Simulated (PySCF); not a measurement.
# C₄N₄Ta−: ligand-field states, part 2 of 2

PySCF 2.14.0. Atoms count from 0. Earlier steps stand in the parts before.

## (6) Ligand-field states: state-averaged CASSCF (angle to the S4 axis at 65°) in water

Job settings and geometry (Å):

```
{"job": {"kind": "lf", "basis": {"metal": "x2c-TZVPall", "ligand": "x2c-SVPall"}, "nevpt": true, "solvent": "water", "reuse": true}, "charge": -1, "metal": "Ta", "open_shell": "d2"}
Ta     0.000000     0.000000     0.000000
C      1.281713     1.281713     0.845237
N      2.028310     2.028310     1.337587
C     -1.281713    -1.281713     0.845237
N     -2.028310    -2.028310     1.337587
C     -1.281713     1.281713    -0.845237
N     -2.028310     2.028310    -1.337587
C      1.281713    -1.281713    -0.845237
N      2.028310    -2.028310    -1.337587
```

Method: state-averaged CASSCF of the metal d shell, SC-NEVPT2 on the averaged canonical orbitals, state-interaction spin-orbit coupling.

Output:

```text
basis functions 193, electrons 126, active (2e, 5o)
start from the orbitals of the previous structure
stage 1: DIIS on the effective Fock matrix, level shift 0.30
cycle   1  E = -15964.2042226813  dE = -1.596e+04  max|g| = 2.099e+01
cycle   2  E = -15969.4848891208  dE = -5.281e+00  max|g| = 7.867e-01
cycle   3  E = -15970.1833575565  dE = -6.985e-01  max|g| = 2.933e-01
cycle   4  E = -15970.3280869610  dE = -1.447e-01  max|g| = 1.362e-01
cycle   5  E = -15970.3729146117  dE = -4.483e-02  max|g| = 1.313e-01
cycle   6  E = -15970.3913546805  dE = -1.844e-02  max|g| = 8.330e-02
cycle   7  E = -15970.4085223624  dE = -1.717e-02  max|g| = 1.508e-01
cycle   8  E = -15970.4369146995  dE = -2.839e-02  max|g| = 2.527e-01
cycle   9  E = -15970.4855360481  dE = -4.862e-02  max|g| = 3.807e-01
cycle  10  E = -15970.5178636816  dE = -3.233e-02  max|g| = 4.166e-01
cycle  11  E = -15970.9422240587  dE = -4.244e-01  max|g| = 4.597e-01
cycle  12  E = -15971.0251037462  dE = -8.288e-02  max|g| = 2.003e-01
cycle  13  E = -15971.0421923053  dE = -1.709e-02  max|g| = 1.269e-01
cycle  14  E = -15971.0462749508  dE = -4.083e-03  max|g| = 9.492e-02
cycle  15  E = -15971.0473714294  dE = -1.096e-03  max|g| = 8.040e-02
stage 2: quasi-Newton rotations from the point of smallest gradient
cycle  17  E = -15971.0605225442  dE = -1.315e-02  max|g| = 3.604e-02
cycle  18  E = -15971.0627735494  dE = -2.251e-03  max|g| = 1.525e-02
cycle  19  E = -15971.0631954669  dE = -4.219e-04  max|g| = 7.516e-03
cycle  20  E = -15971.0633120288  dE = -1.166e-04  max|g| = 2.686e-03
cycle  21  E = -15971.0633505700  dE = -3.854e-05  max|g| = 1.385e-03
cycle  22  E = -15971.0633595450  dE = -8.975e-06  max|g| = 4.980e-04
cycle  23  E = -15971.0633613024  dE = -1.757e-06  max|g| = 2.614e-04
cycle  24  E = -15971.0633615783  dE = -2.759e-07  max|g| = 1.002e-04
cycle  25  E = -15971.0633616109  dE = -3.261e-08  max|g| = 2.654e-05
cycle  26  E = -15971.0633616146  dE = -3.665e-09  max|g| = 8.245e-06
converged average energy = -15971.0633616146

 mult deg   label        CASSCF/cm-1   NEVPT2/cm-1
   3   1   3B1                 0.0           0.0
   1   1   1B1              4181.9        3307.3
   1   1   1A1              8334.3        6446.8
   3   2   3E               8966.2        9312.1
   1   1   1A1             12653.6        9760.6
   3   2   3E              12916.9       11847.9
   1   2   1E              16017.2       14432.4
   1   2   1E              18528.2       16174.6
   3   1   3B2             18233.8       18217.4
   3   1   3A2             19063.4       19107.4
   3   1   3A2             22739.1       19517.5
   1   1   1B1             22197.4       21100.8
   1   1   1A2             24560.0       21128.3
   1   1   1B2             27500.1       24373.1
   1   1   1B2             30757.3       25441.7
   1   1   1A1             29650.9       26508.2
   3   2   3E              29947.3       27576.5
   1   2   1E              39333.0       32584.6
   1   1   1A1             52157.5       41234.9

spin-orbit levels / cm-1
      0.00  x1  3B1 0.97 3E 0.03
     54.54  x2  3B1 0.98
   3148.14  x1  1B1 0.95 3E 0.04
   6091.78  x1  1A1 0.83 3E 0.15
   8983.19  x1  1A1 0.57 3E 0.22 3E 0.11
   9524.10  x1  3E 0.99
   9638.62  x2  3E 0.96
   9703.81  x1  3E 0.96
   9822.23  x1  3E 0.94 3B1 0.03
  10091.87  x1  3E 0.58 1A1 0.17 3E 0.17
  12073.10  x2  3E 0.97
  12123.10  x1  3E 0.98
  12197.88  x1  3E 0.99
  12280.50  x1  3E 0.90 1B1 0.04
  12730.10  x1  3E 0.69 1A1 0.25
  14638.21  x2  1E 0.95
  16151.74  x2  1E 0.87 3A2 0.06 3A2 0.03
  18474.27  x1  3B2 0.95
  18546.85  x2  3B2 0.94
  19680.72  x1  3A2 0.89 3A2 0.05
  19740.39  x2  3A2 0.53 3A2 0.43
  19909.67  x1  3A2 0.93 3A2 0.05
  20170.66  x2  3A2 0.52 3A2 0.36 1E 0.10
  21432.04  x1  1A2 0.98
  21630.41  x1  1B1 0.97
  24840.50  x1  1B2 0.91 1B2 0.07
  24982.90  x1  1B2 0.68 3E 0.22 1B2 0.08
  27004.19  x1  1A1 0.86 3E 0.12
  27983.19  x1  3E 0.98
  28049.76  x1  3E 0.85 1A1 0.12
```

Run time: 27 s. Hardware: 1 thread of Arm Neoverse V1, shared host; peak memory 0.59 GiB.

Warnings kept with the result: an active orbital is not mainly the metal shell.

An active orbital is only 27 % metal, under the run's own bar for a metal shell, so levels, ζ, ground spin and magnetism of this run may not be those of the metal's shell and are not read here.

## (7) Ligand-field states: state-averaged CASSCF (angle to the S4 axis at 72°) in water

Job settings and geometry (Å):

```
{"job": {"kind": "lf", "basis": {"metal": "x2c-TZVPall", "ligand": "x2c-SVPall"}, "nevpt": true, "solvent": "water", "reuse": true}, "charge": -1, "metal": "Ta", "open_shell": "d2"}
Ta     0.000000     0.000000     0.000000
C      1.344997     1.344997     0.618034
N      2.128458     2.128458     0.978039
C     -1.344997    -1.344997     0.618034
N     -2.128458    -2.128458     0.978039
C     -1.344997     1.344997    -0.618034
N     -2.128458     2.128458    -0.978039
C      1.344997    -1.344997    -0.618034
N      2.128458    -2.128458    -0.978039
```

Method: state-averaged CASSCF of the metal d shell, SC-NEVPT2 on the averaged canonical orbitals, state-interaction spin-orbit coupling.

Output:

```text
basis functions 193, electrons 126, active (2e, 5o)
start from the orbitals of the previous structure
stage 1: DIIS on the effective Fock matrix, level shift 0.30
cycle   1  E = -15961.7898274079  dE = -1.596e+04  max|g| = 6.461e+01
cycle   2  E = -15969.1879069518  dE = -7.398e+00  max|g| = 7.694e-01
cycle   3  E = -15970.0959289373  dE = -9.080e-01  max|g| = 2.724e-01
cycle   4  E = -15970.2659116102  dE = -1.700e-01  max|g| = 1.583e-01
cycle   5  E = -15970.3158372680  dE = -4.993e-02  max|g| = 1.333e-01
cycle   6  E = -15970.3345113785  dE = -1.867e-02  max|g| = 9.931e-02
cycle   7  E = -15970.3500090110  dE = -1.550e-02  max|g| = 8.394e-02
cycle   8  E = -15970.3641200629  dE = -1.411e-02  max|g| = 6.966e-02
cycle   9  E = -15970.3774629801  dE = -1.334e-02  max|g| = 7.395e-02
cycle  10  E = -15970.4000256690  dE = -2.256e-02  max|g| = 1.503e-01
cycle  11  E = -15970.4225548523  dE = -2.253e-02  max|g| = 2.095e-01
cycle  12  E = -15970.4905575082  dE = -6.800e-02  max|g| = 3.910e-01
cycle  13  E = -15970.4961870069  dE = -5.629e-03  max|g| = 3.994e-01
cycle  14  E = -15970.9073465161  dE = -4.112e-01  max|g| = 4.989e-01
cycle  15  E = -15971.0050746711  dE = -9.773e-02  max|g| = 2.461e-01
stage 2: quasi-Newton rotations from the point of smallest gradient
cycle  17  E = -15970.4185011518  dE = -5.438e-02  max|g| = 2.775e-01
cycle  18  E = -15970.5546983141  dE = -1.362e-01  max|g| = 5.502e-01
cycle  19  E = -15970.7389519278  dE = -1.843e-01  max|g| = 6.293e-01
cycle  21  E = -15970.9178156102  dE = -1.789e-01  max|g| = 4.740e-01
cycle  22  E = -15971.0279423979  dE = -1.101e-01  max|g| = 1.612e-01
cycle  24  E = -15971.0433403796  dE = -1.540e-02  max|g| = 3.258e-02
cycle  25  E = -15971.0455634232  dE = -2.223e-03  max|g| = 2.458e-02
cycle  26  E = -15971.0466406570  dE = -1.077e-03  max|g| = 8.687e-03
cycle  27  E = -15971.0468881355  dE = -2.475e-04  max|g| = 5.631e-03
cycle  28  E = -15971.0469879216  dE = -9.979e-05  max|g| = 1.164e-03
cycle  29  E = -15971.0469930159  dE = -5.094e-06  max|g| = 5.717e-04
cycle  30  E = -15971.0469942480  dE = -1.232e-06  max|g| = 2.114e-04
cycle  31  E = -15971.0469943773  dE = -1.294e-07  max|g| = 1.002e-04
cycle  32  E = -15971.0469943960  dE = -1.869e-08  max|g| = 3.729e-05
cycle  33  E = -15971.0469943984  dE = -2.356e-09  max|g| = 1.250e-05
cycle  34  E = -15971.0469943986  dE = -2.019e-10  max|g| = 2.087e-06
converged average energy = -15971.0469943986

 mult deg   label        CASSCF/cm-1   NEVPT2/cm-1
   3   1   3B1                 0.0           0.0
   1   1   1B1              3127.1        2543.6
   3   2   3E               6433.8        6808.4
   1   1   1A1              9439.8        7657.6
   3   2   3E              10374.2        9392.4
   1   1   1A1             12887.4        9936.5
   1   2   1E              13793.6       12309.6
   3   1   3A2             13190.4       13741.3
   1   2   1E              16033.2       13970.2
   1   1   1B1             17473.8       16808.1
   1   1   1B2             21658.5       19847.2
   3   1   3B2             22273.8       21595.4
   1   1   1A1             26645.4       23184.4
   3   1   3A2             27757.0       23376.3
   1   1   1A2             29406.9       24516.0
   1   1   1B2             36559.3       28389.1
   3   2   3E              31357.8       28725.8
   1   2   1E              40685.7       33136.6
   1   1   1A1             63630.5       46824.8

spin-orbit levels / cm-1
      0.00  x1  3B1 0.94 3E 0.06
    111.13  x2  3B1 0.96 3E 0.03
   2351.64  x1  1B1 0.91 3E 0.07
   5819.97  x1  3E 0.67 1A1 0.21 1A1 0.06
   7310.10  x1  3E 1.00
   7311.71  x2  3E 0.93 3B1 0.03 3A2 0.03
   7313.45  x1  3E 0.98
   7518.77  x1  3E 0.92 3B1 0.06
   8413.50  x1  1A1 0.51 3E 0.28 1A1 0.16
   9236.81  x1  3E 0.45 1A1 0.26 3E 0.22
   9827.94  x1  3E 1.00
   9830.29  x2  3E 0.98
   9898.09  x1  3E 0.99
  10236.46  x1  3E 0.88 1B1 0.08 1B1 0.04
  11231.60  x1  1A1 0.72 3E 0.19 3A2 0.05
  12613.59  x2  1E 0.80 3A2 0.13 1E 0.07
  13392.55  x2  1E 0.44 3A2 0.35 1E 0.19
  14791.40  x1  3A2 0.90 3E 0.06
  15806.08  x2  1E 0.48 3A2 0.48
  17575.75  x1  1B1 0.96 3E 0.04
  20579.38  x1  1B2 0.98
  21811.28  x1  3B2 0.95 3E 0.05
  21892.36  x2  3B2 0.96
  23783.72  x1  3A2 0.95
  23815.38  x2  3A2 0.98
  24049.94  x1  1A1 0.94
  24874.36  x1  1A2 0.96 3E 0.04
  27317.09  x1  1B2 0.52 3E 0.48
  29456.14  x1  3E 0.95 3B2 0.05
  29527.00  x2  3E 0.96
```

Run time: 32 s. Hardware: 1 thread of Arm Neoverse V1, shared host; peak memory 0.6 GiB.

Warnings kept with the result: an active orbital is not mainly the metal shell.

An active orbital is only 16 % metal, under the run's own bar for a metal shell, so levels, ζ, ground spin and magnetism of this run may not be those of the metal's shell and are not read here.

## (8) Ligand-field states: state-averaged CASSCF (angle to the S4 axis at 80°) in water

Job settings and geometry (Å):

```
{"job": {"kind": "lf", "basis": {"metal": "x2c-TZVPall", "ligand": "x2c-SVPall"}, "nevpt": true, "solvent": "water", "reuse": true}, "charge": -1, "metal": "Ta", "open_shell": "d2"}
Ta     0.000000     0.000000     0.000000
C      1.392728     1.392728     0.347296
N      2.203993     2.203993     0.549596
C     -1.392728    -1.392728     0.347296
N     -2.203993    -2.203993     0.549596
C     -1.392728     1.392728    -0.347296
N     -2.203993     2.203993    -0.549596
C      1.392728    -1.392728    -0.347296
N      2.203993    -2.203993    -0.549596
```

Method: state-averaged CASSCF of the metal d shell, SC-NEVPT2 on the averaged canonical orbitals, state-interaction spin-orbit coupling.

Output:

```text
basis functions 193, electrons 126, active (2e, 5o)
start from the orbitals of the previous structure
stage 1: DIIS on the effective Fock matrix, level shift 0.30
cycle   1  E = -15959.7535428204  dE = -1.596e+04  max|g| = 1.440e+02
cycle   2  E = -15969.0812712566  dE = -9.328e+00  max|g| = 6.800e-01
cycle   3  E = -15970.0851619558  dE = -1.004e+00  max|g| = 3.466e-01
cycle   4  E = -15970.2601499456  dE = -1.750e-01  max|g| = 1.401e-01
cycle   5  E = -15970.3238560588  dE = -6.371e-02  max|g| = 1.122e-01
cycle   6  E = -15970.3580675164  dE = -3.421e-02  max|g| = 9.942e-02
cycle   7  E = -15970.3866971979  dE = -2.863e-02  max|g| = 1.590e-01
cycle   8  E = -15970.4321261026  dE = -4.543e-02  max|g| = 3.043e-01
cycle   9  E = -15970.4977868031  dE = -6.566e-02  max|g| = 4.341e-01
cycle  10  E = -15970.9038365632  dE = -4.060e-01  max|g| = 4.510e-01
cycle  11  E = -15970.9870652681  dE = -8.323e-02  max|g| = 2.102e-01
cycle  12  E = -15971.0018062441  dE = -1.474e-02  max|g| = 1.039e-01
cycle  13  E = -15971.0052466792  dE = -3.440e-03  max|g| = 6.830e-02
cycle  14  E = -15971.0063986218  dE = -1.152e-03  max|g| = 6.706e-02
cycle  15  E = -15971.0076529383  dE = -1.254e-03  max|g| = 6.507e-02
stage 2: quasi-Newton rotations from the point of smallest gradient
cycle  17  E = -15971.0154006202  dE = -7.748e-03  max|g| = 6.053e-02
cycle  18  E = -15971.0227297588  dE = -7.329e-03  max|g| = 1.250e-02
cycle  19  E = -15971.0230670534  dE = -3.373e-04  max|g| = 4.995e-03
cycle  20  E = -15971.0231420155  dE = -7.496e-05  max|g| = 1.716e-03
cycle  21  E = -15971.0231505572  dE = -8.542e-06  max|g| = 1.212e-03
cycle  22  E = -15971.0231520569  dE = -1.500e-06  max|g| = 1.571e-04
cycle  23  E = -15971.0231521865  dE = -1.296e-07  max|g| = 4.303e-05
cycle  24  E = -15971.0231521961  dE = -9.575e-09  max|g| = 1.224e-05
cycle  25  E = -15971.0231521970  dE = -9.331e-10  max|g| = 5.243e-06
converged average energy = -15971.0231521970

 mult deg   label        CASSCF/cm-1   NEVPT2/cm-1
   3   1   3B1                 0.0           0.0
   1   1   1B1              2177.9        1857.5
   3   2   3E               3464.6        3778.4
   3   2   3E               7601.7        6668.3
   3   1   3A2              6753.5        7502.0
   1   1   1A1             10467.6        9130.4
   1   1   1A1             11995.2        9148.9
   1   2   1E              11084.4        9806.6
   1   2   1E              13709.6       11492.8
   1   1   1B1             13222.6       12285.9
   1   1   1B2             15069.6       13772.6
   1   1   1A1             23869.0       19549.2
   3   1   3B2             26194.0       24467.2
   3   1   3A2             33501.1       27560.7
   1   1   1A2             34823.8       28262.9
   3   2   3E              32250.4       29325.4
   1   1   1B2             42811.7       31277.1
   1   2   1E              41314.8       33080.5
   1   1   1A1             77609.4       52226.8

spin-orbit levels / cm-1
      0.00  x1  3B1 0.83 3E 0.16
    237.13  x2  3B1 0.88 3E 0.10
   1650.82  x1  1B1 0.82 3E 0.16
   3102.15  x1  3E 0.76 3A2 0.12 1A1 0.05
   4544.85  x1  3E 0.97
   4621.57  x2  3E 0.79 3A2 0.10 3B1 0.10
   4676.74  x1  3E 0.97
   5151.72  x1  3E 0.80 3B1 0.17 1B2 0.03
   7172.64  x1  3E 0.89 3E 0.06
   7523.97  x2  3E 0.95
   7576.51  x1  3E 0.98
   7674.18  x1  3E 0.97
   8320.97  x1  3E 0.79 1B1 0.15 1B1 0.05
   8357.46  x2  3A2 0.76 1E 0.11 3E 0.09
   8619.83  x1  3A2 0.68 1A1 0.20 1A1 0.06
  10223.49  x1  1A1 0.90 3A2 0.04
  10791.11  x2  1E 0.98
  10961.43  x1  1A1 0.72 3A2 0.15 3E 0.12
  13048.96  x2  1E 0.87 3A2 0.10
  13504.90  x1  1B1 0.94 3E 0.05
  15060.55  x1  1B2 0.96 3E 0.04
  21014.31  x1  1A1 0.96 3E 0.03
  24787.41  x1  3B2 0.89 3E 0.11
  24920.17  x2  3B2 0.92 3E 0.06
  28109.19  x1  3A2 0.88 3E 0.12
  28204.10  x2  3A2 0.92 3E 0.07
  28701.39  x1  1A2 0.82 3E 0.18
  28800.34  x1  3E 0.79 1B2 0.21
  30294.56  x1  3E 0.89 3B2 0.11
  30675.02  x2  3E 0.86 3A2 0.07 3B2 0.06
```

Run time: 27 s. Hardware: 1 thread of Arm Neoverse V1, shared host; peak memory 0.6 GiB.

Warnings kept with the result: an active orbital is not mainly the metal shell.

An active orbital is only 6 % metal, under the run's own bar for a metal shell, so levels, ζ, ground spin and magnetism of this run may not be those of the metal's shell and are not read here.

## (9) Ligand-field states: state-averaged CASSCF (angle to the S4 axis at 90°) in water

Job settings and geometry (Å):

```
{"job": {"kind": "lf", "basis": {"metal": "x2c-TZVPall", "ligand": "x2c-SVPall"}, "nevpt": true, "solvent": "water", "reuse": true}, "charge": -1, "metal": "Ta", "open_shell": "d2"}
Ta     0.000000     0.000000     0.000000
C      1.414214     1.414214     0.000000
N      2.237993     2.237993     0.000000
C     -1.414214    -1.414214     0.000000
N     -2.237993    -2.237993     0.000000
C     -1.414214     1.414214     0.000000
N     -2.237993     2.237993     0.000000
C      1.414214    -1.414214     0.000000
N      2.237993    -2.237993     0.000000
```

With the program's defaults for keys left out, this is: state-averaged CASSCF of the metal d shell, SC-NEVPT2 on the averaged canonical orbitals, state-interaction spin-orbit coupling.

Output:

```text
basis functions 193, electrons 126, active (2e, 5o)
start from the orbitals of the previous structure
stage 1: DIIS on the effective Fock matrix, level shift 0.30
cycle   1  E = -15956.3005646448  dE = -1.596e+04  max|g| = 2.200e+02
cycle   2  E = -15968.9113724145  dE = -1.261e+01  max|g| = 7.743e-01
cycle   3  E = -15970.0140821444  dE = -1.103e+00  max|g| = 3.480e-01
cycle   4  E = -15970.2326630657  dE = -2.186e-01  max|g| = 1.187e-01
cycle   5  E = -15970.3009998864  dE = -6.834e-02  max|g| = 1.091e-01
cycle   6  E = -15970.3346505191  dE = -3.365e-02  max|g| = 1.044e-01
cycle   7  E = -15970.3570310185  dE = -2.238e-02  max|g| = 9.673e-02
cycle   8  E = -15970.3725275152  dE = -1.550e-02  max|g| = 7.265e-02
cycle   9  E = -15970.3880978530  dE = -1.557e-02  max|g| = 1.186e-01
cycle  10  E = -15970.4247151395  dE = -3.662e-02  max|g| = 2.847e-01
cycle  11  E = -15970.4831468634  dE = -5.843e-02  max|g| = 4.196e-01
cycle  12  E = -15970.8869967061  dE = -4.038e-01  max|g| = 4.516e-01
cycle  13  E = -15970.9711511015  dE = -8.415e-02  max|g| = 2.120e-01
cycle  14  E = -15970.9863264460  dE = -1.518e-02  max|g| = 1.002e-01
cycle  15  E = -15970.9893137840  dE = -2.987e-03  max|g| = 8.635e-02
stage 2: quasi-Newton rotations from the point of smallest gradient
cycle  17  E = -15970.4097657335  dE = -3.724e-02  max|g| = 2.320e-01
cycle  18  E = -15970.5262758974  dE = -1.165e-01  max|g| = 5.045e-01
cycle  19  E = -15970.6982989827  dE = -1.720e-01  max|g| = 6.010e-01
cycle  21  E = -15970.8687582307  dE = -1.705e-01  max|g| = 4.809e-01
cycle  22  E = -15970.9834884395  dE = -1.147e-01  max|g| = 2.100e-01
cycle  24  E = -15971.0048618540  dE = -2.137e-02  max|g| = 4.466e-02
cycle  25  E = -15971.0064599782  dE = -1.598e-03  max|g| = 2.245e-02
cycle  26  E = -15971.0070273374  dE = -5.674e-04  max|g| = 8.334e-03
cycle  27  E = -15971.0071021004  dE = -7.476e-05  max|g| = 2.238e-03
cycle  28  E = -15971.0071207357  dE = -1.864e-05  max|g| = 1.310e-03
cycle  29  E = -15971.0071254974  dE = -4.762e-06  max|g| = 5.148e-04
cycle  30  E = -15971.0071261772  dE = -6.798e-07  max|g| = 1.687e-04
cycle  31  E = -15971.0071263639  dE = -1.867e-07  max|g| = 6.987e-05
cycle  32  E = -15971.0071263911  dE = -2.720e-08  max|g| = 2.367e-05
cycle  33  E = -15971.0071263961  dE = -5.042e-09  max|g| = 1.044e-05
cycle  34  E = -15971.0071263967  dE = -5.712e-10  max|g| = 3.407e-06
converged average energy = -15971.0071263967

 mult deg   label        CASSCF/cm-1   NEVPT2/cm-1
   3   1   3B2g                0.0           0.0
   1   1   1B2g             1535.7        1321.6
   3   2   3Eg              1490.8        1691.4
   3   1   3A2g             2947.6        3534.3
   3   2   3Eg              5977.2        5072.8
   1   1   1A1g             9493.4        7667.9
   1   2   1Eg              9398.7        8191.1
   1   1   1B1g            11045.5        9760.8
   1   1   1B2g            11236.5        9776.5
   1   2   1Eg             12411.0        9941.5
   1   1   1A1g            12422.7       10373.9
   1   1   1A1g            22722.5       17848.0
   3   1   3B1g            28510.9       26004.7
   3   2   3Eg             32671.4       29477.0
   3   1   3A2g            37182.8       30291.9
   1   1   1A2g            38289.1       30738.7
   1   1   1B1g            46663.9       32842.2
   1   2   1Eg             41489.4       32855.7
   1   1   1A1g            87039.9       54810.5

spin-orbit levels / cm-1
      0.00  x1  3B2g 0.65 3Eg 0.31
    328.93  x2  3B2g 0.68 3Eg 0.26 3A2g 0.03
   1077.44  x1  3Eg 0.69 3A2g 0.24 3Eg 0.04
   1326.69  x1  1B2g 0.75 3Eg 0.23
   2824.10  x1  3Eg 0.96 3Eg 0.04
   3093.81  x2  3Eg 0.46 3B2g 0.27 3A2g 0.26
   3224.88  x1  3Eg 0.95 1B2g 0.04
   4134.58  x1  3Eg 0.61 3B2g 0.33 1B1g 0.05
   5469.14  x2  3A2g 0.66 3Eg 0.26 1Eg 0.06
   5742.05  x1  3A2g 0.68 3Eg 0.18 1A1g 0.10
   6428.94  x1  3Eg 0.89 3Eg 0.07 1A1g 0.03
   6491.80  x1  3Eg 0.97
   6533.19  x2  3Eg 0.96
   6882.20  x1  3Eg 0.96 3Eg 0.04
   7638.10  x1  3Eg 0.72 1B2g 0.21 1B2g 0.06
   9509.38  x1  1A1g 0.90 3A2g 0.08
   9799.54  x2  1Eg 0.98
  11556.83  x1  1B2g 0.93 3Eg 0.05
  11782.82  x1  1B1g 0.93 3Eg 0.06
  12032.78  x2  1Eg 0.92 3A2g 0.05
  12269.73  x1  1A1g 0.95 3Eg 0.05
  19981.18  x1  1A1g 0.96 3Eg 0.04
  26592.15  x1  3B1g 0.80 3Eg 0.20
  26792.19  x2  3B1g 0.86 3Eg 0.10 1Eg 0.03
  29505.00  x1  3Eg 0.88 1B1g 0.12
  30705.43  x1  3Eg 0.51 3A2g 0.49
  30821.02  x2  3Eg 0.54 3A2g 0.39 3B1g 0.07
  30902.30  x1  3Eg 0.61 1A2g 0.39
  31044.43  x1  3Eg 0.80 3B1g 0.20
  32026.74  x2  3A2g 0.54 3Eg 0.31 1Eg 0.09
```

Wall time 33 s (1 thread of Arm Neoverse V1, shared host); peak memory 0.6 GiB.

Warnings kept with the result: an active orbital is not mainly the metal shell.

An active orbital is only 0 % metal, under the run's own bar for a metal shell, so levels, ζ, ground spin and magnetism of this run may not be those of the metal's shell and are not read here.

## (10) Summary of results

What follows sums up all 2 parts.

| quantity | value |
| --- | --- |
| ligand-field states | no level gives a usable value |

Steps 2, 3, 4, 5, 6, 7, 8, 9 are set aside: its active space failed the test for the metal's shell.
